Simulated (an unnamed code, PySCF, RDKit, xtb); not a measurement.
# GaSiNH3OF: a search for the lowest isomer, part 2 of 2

Given the formula GaSiNH3OF and nothing else, which arrangement of the atoms is the most stable in the gas at 298.15 K, and what are its properties?

xtb, the unnamed code and PySCF; isolated molecules. Earlier steps stand in the parts before.

### Step 11. c834b at MP2/def2-TZVPP

File input.yaml:

```yaml
crystal:
  periodic: [false, false, false]
  atoms:
    - symbol: F
      position_ang: [-3.396575, -1.844861, 0.507291]
    - symbol: Ga
      position_ang: [-4.475469, 1.735754, 0.758493]
    - symbol: N
      position_ang: [-1.085981, -1.015898, 1.826866]
    - symbol: O
      position_ang: [-2.939036, 0.718815, 0.830331]
    - symbol: Si
      position_ang: [-2.220579, -0.726150, 0.574211]
    - symbol: H
      position_ang: [-0.487323, -1.832426, 1.800525]
    - symbol: H
      position_ang: [-1.310441, -0.753357, 2.778922]
    - symbol: H
      position_ang: [-1.522005, -0.818292, -0.726600]
basis:
  gaussian:
    orbitals: def2-TZVPP
correlation:
  method: mp2
  frozen_orbitals: {F: 1, O: 1, Ga: 9, H: 0, Si: 5, "N": 1}
```

Started as:

```bash
dft run input.yaml --threads 2 --pin off --max-ram 4350MiB --events-out events.jsonl --progress --plain --runs-dir runs
```

Output (excerpt; [...] marks lines left out):

```text
Warning: RAYON_NUM_THREADS=2 ignored (pool sized by the plan → 2); use --threads N
Functional definition: HF
  name "HF"
[...]
1396 factors; integrals over basis functions are off by at most 9.1e-4 eV
[...]
mean field -66477.72972667 eV, -2443.0115072315 hartree, gradient 1.9e-6 eV, S^2 0.000000; 0 other end points of the search recorded, 0 dependent functions left out
17 core orbitals not correlated: weight in the atoms' cores, before any rotation towards them, 1.000 or more for the frozen orbitals, at most 0.000 for the correlated occupied ones
reference -66477.72972667 eV, -2443.0115072315 hartree; 19, 19 occupied and 189, 189 virtual orbitals, 1396 factors
second order -27.57515389 eV of doubles, -0.00000000 eV of singles
Total energy: -66505.30488056 eV, -2444.0248754457 hartree
```

Run time: 3.3 s. Hardware: 2 threads of Intel Xeon 6975P-C (Granite Rapids), shared host.

### Step 12. c686a at CCSD(T)/def2-SVP

File input.yaml:

```yaml
crystal:
  periodic: [false, false, false]
  atoms:
    - {symbol: F, position_ang: [-2.197551, 2.118282, 1.666962]}
    - {symbol: Ga, position_ang: [-2.027475, 0.426562, 2.148296]}
    - {symbol: "N", position_ang: [-0.671438, -0.475506, 0.891717]}
    - {symbol: O, position_ang: [-3.215924, -0.683470, 0.917069]}
    - {symbol: Si, position_ang: [-1.934712, -1.170715, 0.119098]}
    - {symbol: H, position_ang: [-2.067791, 0.031711, 3.656554]}
    - {symbol: H, position_ang: [0.328242, -0.419526, 0.762265]}
    - {symbol: H, position_ang: [-1.972143, -2.088930, -1.035597]}
basis:
  gaussian:
    orbitals: def2-SVP
total_charge: 0
correlation:
  method: ccsd_t
  frozen_orbitals: {F: 1, O: 1, Ga: 9, H: 0, Si: 5, "N": 1}
```

Started as:

```bash
dft run input.yaml --threads 2 --pin off --max-ram 4350MiB --events-out events.jsonl --progress --plain --runs-dir runs
```

Output (excerpt; [...] marks lines left out):

```text
Warning: RAYON_NUM_THREADS=2 ignored (pool sized by the plan → 2); use --threads N
[... 2 set-up lines as earlier in the session ...]
[...]
1037 factors; integrals over basis functions are off by at most 1.4e-3 eV
[...]
mean field -66457.35493658 eV, -2442.2627475062 hartree, gradient 1.3e-6 eV, S^2 0.000000; 0 other end points of the search recorded, 0 dependent functions left out
17 core orbitals not correlated: weight in the atoms' cores, before any rotation towards them, 1.000 or more for the frozen orbitals, at most 0.000 for the correlated occupied ones
reference -66457.35493658 eV, -2442.2627475062 hartree; 19, 19 occupied and 71, 71 virtual orbitals, 1037 factors
second order -22.91727150 eV of doubles, -0.00000000 eV of singles
cycle   1  -22.29348632 eV  change    6.2e-1 eV  update   1.4e-1
[...]
cycle  10  -23.16832670 eV  change   -3.5e-5 eV  update   2.1e-5
perturbative correction -0.67583166 eV, -0.0248363556 hartree
Total energy: -66481.19909494 eV, -2443.1390041639 hartree
```

Wall time 6 s (2 threads of Intel Xeon 6975P-C (Granite Rapids), shared host).

### Step 13. Putting it together

Energies in kcal/mol from c834b; G adds the thermal terms to the CCSD(T)/def2-SVP + MP2/def2-TZVPP - MP2/def2-SVP energy. The columns left of the relaxed level are at the tight-binding geometries.

```csv
label,SMILES,spin,GFN2-xTB,HF/STO-3G,r2SCAN-D4/def2-SVP,B3LYP/6-31G*,HF/def2-SVP,MP2/def2-SVP,CCSD(T)/def2-SVP + MP2/def2-TZVPP - MP2/def2-SVP,G,share at equilibrium,T1
c834b,[NH2][SiH]([F])[O][Ga] ‡,singlet,0.0,0.0,0.0,0.0,0.0,0.0,0.0,0.0,100.0 %,0.014
c686a,[F][GaH]1[NH][SiH][O]1 ‡,singlet,36.1,28.8,47.4,56.5,57.4,43.1,48.3,47.0,< 0.1 %,0.017
```

‡ marks the bonded skeleton alone, with all bonds drawn single: no Lewis structure was assigned that passes a check against the bond lengths.

Lowest found: c834b, `[NH2][SiH]([F])[O][Ga]` ‡, a singlet of point group C1. Bond lengths: Ga2–O4 1.844 Å, F1–Si5 1.624 Å, N3–Si5 1.715 Å, O4–Si5 1.634 Å, N3–H6 1.013 Å, N3–H7 1.013 Å, Si5–H8 1.479 Å. Angles: Ga2–O4–Si5 148.0°, F1–Si5–N3 113.1°, F1–Si5–O4 107.3°, N3–Si5–O4 109.0°, F1–Si5–H8 105.2°, N3–Si5–H8 108.6°, O4–Si5–H8 113.6°, Si5–N3–H6 120.6°, Si5–N3–H7 119.8°, H6–N3–H7 111.4°.

```xyz
8

F    -3.3966   -1.8449    0.5073
Ga   -4.4755    1.7358    0.7585
N    -1.0860   -1.0159    1.8269
O    -2.9390    0.7188    0.8303
Si   -2.2206   -0.7261    0.5742
H    -0.4873   -1.8324    1.8005
H    -1.3104   -0.7534    2.7789
H    -1.5220   -0.8183   -0.7266
```

‡ marks the bonded skeleton alone, with all bonds drawn single: no Lewis structure was assigned that passes a check against the bond lengths.

### Step 14. Density, orbitals and dipole (PBE0/def2-TZVPD)

File input.yaml:

```yaml
crystal:
  periodic: [false, false, false]
  atoms:
    - {symbol: F, position_ang: [-3.396575, -1.844861, 0.507291]}
    - {symbol: Ga, position_ang: [-4.475469, 1.735754, 0.758493]}
    - {symbol: N, position_ang: [-1.085981, -1.015898, 1.826866]}
    - {symbol: O, position_ang: [-2.939036, 0.718815, 0.830331]}
    - {symbol: Si, position_ang: [-2.220579, -0.726150, 0.574211]}
    - {symbol: H, position_ang: [-0.487323, -1.832426, 1.800525]}
    - {symbol: H, position_ang: [-1.310441, -0.753357, 2.778922]}
    - {symbol: H, position_ang: [-1.522005, -0.818292, -0.726600]}
basis:
  gaussian:
    orbitals: def2-TZVPD
magnetization:
  spin_polarized: false
hamiltonian:
  xc: {name: PBE0}
output:
  forces: true
  orbitals: {seedname: orbitals}
```

Started as:

```bash
dft run input.yaml --threads 2 --pin off --max-ram 4350MiB --events-out events.jsonl --progress --plain --runs-dir runs
```

Output (excerpt; [...] marks lines left out):

```text
Warning: RAYON_NUM_THREADS=2 ignored (pool sized by the plan → 2); use --threads N
Functional definition: PBE0
  name "PBE0"
[...]
1433 factors; their error is unknown
[...]
mean field -66550.11972560 eV, -2445.6717906246 hartree, gradient 2.1e-5 eV, S^2 0.000000; 0 other end points of the search recorded, 0 dependent functions left out
[...]
reference -66550.11976742 eV, -2445.6717921613 hartree; 36, 36 occupied and 205, 205 virtual orbitals, 1433 factors
[...]
Atom 3 at    -2.939036     0.718815     0.830331 Å, force    -0.024481    -0.506812    -0.163392 eV/Å
Atom 4 at    -2.220579    -0.726150     0.574211 Å, force    -0.307936     0.418396     0.421310 eV/Å
Atom 5 at    -0.487323    -1.832426     1.800525 Å, force    -0.143000     0.186624     0.008629 eV/Å
Atom 6 at    -1.310441    -0.753357     2.778922 Å, force     0.066022    -0.060530    -0.209512 eV/Å
Atom 7 at    -1.522005    -0.818292    -0.726600 Å, force    -0.066120    -0.036205     0.033362 eV/Å
Dipole moment:    -0.055000     0.235000     0.192140 e Å
```

It took 5.7 s on 2 threads of Intel Xeon 6975P-C (Granite Rapids), shared host; peak memory 0.79 GiB.

### Step 15. Frequencies after a tight-binding relaxation (GFN2-xTB)

File start.xyz:

```xyz
8
c834b
F     -3.396575    -1.844861     0.507291
Ga    -4.475469     1.735754     0.758493
N     -1.085981    -1.015898     1.826866
O     -2.939036     0.718815     0.830331
Si    -2.220579    -0.726150     0.574211
H     -0.487323    -1.832426     1.800525
H     -1.310441    -0.753357     2.778922
H     -1.522005    -0.818292    -0.726600
```

Started as:

```bash
xtb start.xyz --gfn 2 --ohess tight
```

Output (excerpt; [...] marks lines left out):

```text
[...]
         ::                     SUMMARY                     ::
         :::::::::::::::::::::::::::::::::::::::::::::::::::::
         :: total energy             -16.391255076795 Eh    ::
         :: gradient norm              0.000244206762 Eh/a0 ::
         :: HOMO-LUMO gap              5.668649493145 eV    ::
         ::.................................................::
         :: SCC energy               -16.486389212897 Eh    ::
         :: -> isotropic ES            0.077786756114 Eh    ::
         :: -> anisotropic ES          0.003464635190 Eh    ::
         :: -> anisotropic XC         -0.000357544634 Eh    ::
         :: -> dispersion             -0.005351461446 Eh    ::
         :: repulsion energy           0.095134136103 Eh    ::
         :: add. restraining           0.000000000000 Eh    ::
         :: total charge              -0.000000000000 e     ::
         :::::::::::::::::::::::::::::::::::::::::::::::::::::
[...]
          | TOTAL ENERGY              -16.391255076795 Eh   |
          | TOTAL ENTHALPY            -16.342731844806 Eh   |
          | TOTAL FREE ENERGY         -16.384694780201 Eh   |
          | GRADIENT NORM               0.000244220308 Eh/α |
[...]
```

### Step 16. Electronic excitations (TD-B3LYP/def2-SVPD)

An in-house driver calls PySCF's response routines at TD-B3LYP/def2-SVPD; it has no typed input.

Output:

```text
coarse grid: 36848 points
cycle   1  E = -2445.5035825473  dE = -9.256e-02  |g| = 1.130e+00  |ddm| = 3.878e+00
cycle   2  E = -2443.7990359608  dE =  1.705e+00  |g| = 2.901e+00  |ddm| = 3.296e+00
cycle   3  E = -2445.6915201967  dE = -1.892e+00  |g| = 4.745e-01  |ddm| = 2.361e+00
cycle   4  E = -2445.7308235897  dE = -3.930e-02  |g| = 2.109e-01  |ddm| = 6.621e-01
cycle   5  E = -2445.7382063044  dE = -7.383e-03  |g| = 4.353e-02  |ddm| = 2.198e-01
cycle   6  E = -2445.7386369383  dE = -4.306e-04  |g| = 1.080e-02  |ddm| = 7.553e-02
cycle   7  E = -2445.7386569257  dE = -1.999e-05  |g| = 4.598e-03  |ddm| = 1.792e-02
cycle   8  E = -2445.7386606364  dE = -3.711e-06  |g| = 8.123e-04  |ddm| = 5.530e-03
final grid: 75136 points
cycle   9  E = -2445.7387294970  dE =  9.375e-08  |g| = 1.206e-03  |ddm| = 4.963e-03
cycle  10  E = -2445.7387288570  dE =  6.400e-07  |g| = 2.157e-03  |ddm| = 3.309e-03
cycle  11  E = -2445.7387297761  dE = -9.190e-07  |g| = 2.615e-04  |ddm| = 2.074e-03
cycle  12  E = -2445.7387297887  dE = -1.267e-08  |g| = 3.981e-05  |ddm| = 2.557e-04
cycle  13  E = -2445.7387297891  dE = -3.529e-10  |g| = 8.572e-06  |ddm| = 5.957e-05
converged SCF energy = -2445.7387297891

Static polarisability (au): isotropic 68.927, principal 59.755 63.235 83.789

Singlet excitations
state   eV       nm        f      main configurations
  1   5.1955    238.6   0.02334   H->L 0.74, H->L+1 0.15, H-1->L 0.08
  2   5.2425    236.5   0.02638   H->L+1 0.73, H->L 0.14, H-1->L+1 0.10
  3   5.6179    220.7   0.14693   H-1->L 0.81
  4   5.6489    219.5   0.17015   H-1->L+1 0.79, H->L+1 0.09
  5   6.0259    205.8   0.00067   H-2->L+1 0.58, H-2->L 0.39
  6   6.2403    198.7   0.04247   H-2->L 0.47, H-2->L+1 0.34
  7   6.6147    187.4   0.03454   H-3->L 0.69, H-3->L+1 0.25
  8   6.6856    185.4   0.03929   H->L+2 0.70, H-1->L+2 0.15

Triplet excitations (Tamm-Dancoff, eV): 3.9121 3.9309 5.2370
```

The roots found:

```
excited state  energy (eV)  strength
            1        5.196    0.0233
            2        5.242    0.0264
            3        5.618    0.1469
            4        5.649    0.1701
            5        6.026    0.0007
            6        6.240    0.0425
            7        6.615    0.0345
            8        6.686    0.0393
```

### Step 17. NMR shieldings (GIAO PBE0/pcSseg-1)

An in-house driver calls PySCF's response routines at GIAO PBE0/pcSseg-1; it has no typed input.

Output:

```text
coarse grid: 36848 points
cycle   1  E = -2445.0710990857  dE = -1.512e-01  |g| = 1.338e+00  |ddm| = 2.660e+00
cycle   2  E = -2443.9118886733  dE =  1.159e+00  |g| = 2.651e+00  |ddm| = 2.117e+00
cycle   3  E = -2445.2532664938  dE = -1.341e+00  |g| = 5.599e-01  |ddm| = 1.720e+00
cycle   4  E = -2445.3087325385  dE = -5.547e-02  |g| = 1.550e-01  |ddm| = 4.143e-01
cycle   5  E = -2445.3120393731  dE = -3.307e-03  |g| = 3.970e-02  |ddm| = 1.385e-01
cycle   6  E = -2445.3123127360  dE = -2.734e-04  |g| = 1.087e-02  |ddm| = 3.418e-02
cycle   7  E = -2445.3123288698  dE = -1.613e-05  |g| = 4.163e-03  |ddm| = 9.205e-03
cycle   8  E = -2445.3123314497  dE = -2.580e-06  |g| = 5.490e-04  |ddm| = 2.873e-03
final grid: 75136 points
cycle   9  E = -2445.3123959570  dE = -3.923e-08  |g| = 5.813e-04  |ddm| = 1.013e-03
cycle  10  E = -2445.3123959190  dE =  3.799e-08  |g| = 7.690e-04  |ddm| = 8.054e-04
cycle  11  E = -2445.3123960069  dE = -8.793e-08  |g| = 8.985e-05  |ddm| = 4.464e-04
cycle  12  E = -2445.3123960082  dE = -1.304e-09  |g| = 2.300e-05  |ddm| = 6.345e-05
cycle  13  E = -2445.3123960083  dE = -8.640e-11  |g| = 6.098e-06  |ddm| = 1.563e-05
converged SCF energy = -2445.3123960083

GIAO shielding tensors (ppm)
atom      isotropic    diamagn.    paramagn.     s11        s22        s33       span
  0 F      290.905     466.509    -175.604    231.410    272.264    369.042    137.632
  1 Ga    1927.151    2636.704    -709.553   1569.703   1585.172   2626.577   1056.874
  2 N      233.386     317.680     -84.294    203.454    223.451    273.254     69.800
  3 O      106.671     397.809    -291.138    -20.493     -3.702    344.208    364.701
  4 Si     404.020     876.807    -472.787    384.055    396.006    431.999     47.945
  5 H       30.660      31.350      -0.689     24.200     25.934     41.846     17.647
  6 H       30.504      28.841       1.663     23.957     26.923     40.632     16.675
  7 H       26.794      31.602      -4.808     23.391     24.172     32.819      9.428
```

Isotropic shieldings (absolute, not shifts):

```csv
atoms,shielding (ppm)
F1,290.9
Ga2,1927.2
N3,233.4
O4,106.7
Si5,404.0
H6,30.66
H7,30.50
H8,26.79
```

### Step 18. The cation at the same geometry (PBE0/def2-TZVPD)

File input.yaml:

```yaml
crystal:
  periodic: [false, false, false]
  atoms:
    - symbol: F
      position_ang: [-3.396575, -1.844861, 0.507291]
    - symbol: Ga
      position_ang: [-4.475469, 1.735754, 0.758493]
    - symbol: "N"
      position_ang: [-1.085981, -1.015898, 1.826866]
    - symbol: O
      position_ang: [-2.939036, 0.718815, 0.830331]
    - symbol: Si
      position_ang: [-2.220579, -0.726150, 0.574211]
    - symbol: H
      position_ang: [-0.487323, -1.832426, 1.800525]
    - symbol: H
      position_ang: [-1.310441, -0.753357, 2.778922]
    - symbol: H
      position_ang: [-1.522005, -0.818292, -0.726600]
basis:
  gaussian: {orbitals: def2-TZVPD}
magnetization: {spin_polarized: true, initial_magnetization: 1}
hamiltonian: {xc: pbe0}
total_charge: 1
```

Started as:

```bash
dft run input.yaml --threads 2 --pin off --max-ram 4350MiB --events-out events.jsonl --progress --plain --runs-dir runs
```

Output (excerpt; [...] marks lines left out):

```text
Warning: RAYON_NUM_THREADS=2 ignored (pool sized by the plan → 2); use --threads N
[... 2 set-up lines as earlier in the session ...]
[...]
1433 factors; their error is unknown
[...]
mean field -66540.70073224 eV, -2445.3256490028 hartree, gradient 7.8e-5 eV, S^2 0.759321; 0 other end points of the search recorded, 0 dependent functions left out
reference -66540.70077285 eV, -2445.3256504952 hartree; 36, 35 occupied and 205, 206 virtual orbitals, 1433 factors
Total energy: -66540.70077285 eV, -2445.3256504952 hartree
```

Run time: 8.7 s. Hardware: 2 threads of Intel Xeon 6975P-C (Granite Rapids), shared host; peak memory 1 GiB.

Difference from the parent: 9.42 eV.

### Step 19. The anion at the same geometry (PBE0/def2-TZVPD)

File input.yaml:

```yaml
basis:
  gaussian: {orbitals: def2-TZVPD}
crystal:
  periodic: [false, false, false]
  atoms:
    - {symbol: F, position_ang: [-3.396575, -1.844861, 0.507291]}
    - {symbol: Ga, position_ang: [-4.475469, 1.735754, 0.758493]}
    - {symbol: "N", position_ang: [-1.085981, -1.015898, 1.826866]}
    - {symbol: O, position_ang: [-2.939036, 0.718815, 0.830331]}
    - {symbol: Si, position_ang: [-2.220579, -0.726150, 0.574211]}
    - {symbol: H, position_ang: [-0.487323, -1.832426, 1.800525]}
    - {symbol: H, position_ang: [-1.310441, -0.753357, 2.778922]}
    - {symbol: H, position_ang: [-1.522005, -0.818292, -0.726600]}
total_charge: -1
magnetization: {spin_polarized: true, initial_magnetization: 1}
hamiltonian: {xc: pbe0}
scf: {lower_state_search: off}
```

Started as:

```bash
dft run input.yaml --threads 2 --pin off --max-ram 4350MiB --events-out events.jsonl --progress --plain --runs-dir runs
```

Output (excerpt; [...] marks lines left out):

```text
Warning: RAYON_NUM_THREADS=2 ignored (pool sized by the plan → 2); use --threads N
[... 2 set-up lines as earlier in the session ...]
[...]
1433 factors; their error is unknown
[...]
mean field -66549.90457573 eV, -2445.6638840126 hartree, gradient 1.9e-6 eV, S^2 0.754784; 0 other end points of the search recorded, 0 dependent functions left out
reference -66549.90461926 eV, -2445.6638856122 hartree; 37, 36 occupied and 204, 205 virtual orbitals, 1433 factors
Total energy: -66549.90461926 eV, -2445.6638856122 hartree
Checks for a lower state left out: stability, starts, cluster_reference, orbital_swaps, neighbouring_geometries, increment
```

It took 8.4 s on 2 threads of Intel Xeon 6975P-C (Granite Rapids), shared host; peak memory 0.99 GiB.

Parent less the species with the added electron: -0.22 eV. The extra electron isn't bound at this geometry, so the number measures the basis, not the molecule.

### Step 20. The triplet at the same geometry (PBE0/def2-TZVPD)

File input.yaml:

```yaml
crystal:
  periodic: [false, false, false]
  atoms:
    - symbol: F
      position_ang: [-3.396575, -1.844861, 0.507291]
    - symbol: Ga
      position_ang: [-4.475469, 1.735754, 0.758493]
    - symbol: N
      position_ang: [-1.085981, -1.015898, 1.826866]
    - symbol: O
      position_ang: [-2.939036, 0.718815, 0.830331]
    - symbol: Si
      position_ang: [-2.220579, -0.726150, 0.574211]
    - symbol: H
      position_ang: [-0.487323, -1.832426, 1.800525]
    - symbol: H
      position_ang: [-1.310441, -0.753357, 2.778922]
    - symbol: H
      position_ang: [-1.522005, -0.818292, -0.726600]
basis:
  gaussian: {orbitals: def2-TZVPD}
magnetization: {spin_polarized: true, initial_magnetization: 2}
hamiltonian: {xc: {name: PBE0}}
```

Started as:

```bash
dft run input.yaml --threads 2 --pin off --max-ram 4350MiB --events-out events.jsonl --progress --plain --runs-dir runs
```

Output (excerpt; [...] marks lines left out):

```text
Warning: RAYON_NUM_THREADS=2 ignored (pool sized by the plan → 2); use --threads N
[... 2 set-up lines as earlier in the session ...]
[...]
1433 factors; their error is unknown
[...]
mean field -66546.38162754 eV, -2445.5344180546 hartree, gradient 1.3e-6 eV, S^2 2.002997; 2 other end points of the search recorded, 0 dependent functions left out
reference -66546.38166871 eV, -2445.5344195677 hartree; 37, 35 occupied and 204, 206 virtual orbitals, 1433 factors
Total energy: -66546.38166871 eV, -2445.5344195677 hartree
```

Wall time 28 s (2 threads of Intel Xeon 6975P-C (Granite Rapids), shared host); peak memory 1.4 GiB.

It lies 3.74 eV above the singlet.

### Step 21. Outcome

What follows sums up all 2 parts.

| quantity | value |
| --- | --- |
| lowest structure found | [NH2][SiH]([F])[O][Ga] ‡, singlet, C1 |
| next finalist | [F][GaH]1[NH][SiH][O]1 ‡, singlet, 47.0 kcal/mol higher in G |
| share at equilibrium, among the finalists | 100.0 % |
| funnel | 146 starts, 104 minima at GFN2-xTB, 7 screening runs, 4 rescued, 3 relaxed, 2 ranked |
| harmonic wavenumbers, lowest and highest (B3LYP/6-31G*) | 31 and 3658 cm⁻¹ |
| rotational constants, same geometry | 0.2079, 0.03623, 0.03244 cm⁻¹ |
| dipole moment (PBE0/def2-TZVPD) | 1.48 D |
| HOMO energy (PBE0/def2-TZVPD) | -7.54 eV |
| LUMO energy (PBE0/def2-TZVPD) | -1.35 eV |
| HOMO–LUMO gap (PBE0/def2-TZVPD) | 6.20 eV |
| lowest excitation (TD-B3LYP/def2-SVPD) | 5.20 eV (f = 0.023) |
| strongest of the states computed, same level | 5.65 eV (f = 0.170) |
| lowest triplet excitation, same level, Tamm-Dancoff | 3.91 eV |
| vertical ionisation energy | 9.42 eV |
| vertical electron affinity | -0.22 eV (unbound: the value depends on the basis) |
| vertical triplet less singlet | +3.74 eV |

In words: The search ends on `[NH2][SiH]([F])[O][Ga]` ‡. Among the finalists first place is clear (47.0 kcal/mol); structures outside the list aren't covered. GFN2-xTB, HF/STO-3G, r2SCAN-D4/def2-SVP, B3LYP/6-31G*, HF/def2-SVP and MP2/def2-SVP already put its bonding pattern lowest among the structures in one piece. The search is not exhaustive (a finite list of starts, one conformer a finalist), so a lower isomer can't be ruled out. Patterns outside the rules of the enumeration were met only by chance. The lowest isomer need not be the one that is made and kept in a bottle, which depends on barriers.

‡ marks the bonded skeleton alone, with all bonds drawn single: no Lewis structure was assigned that passes a check against the bond lengths.
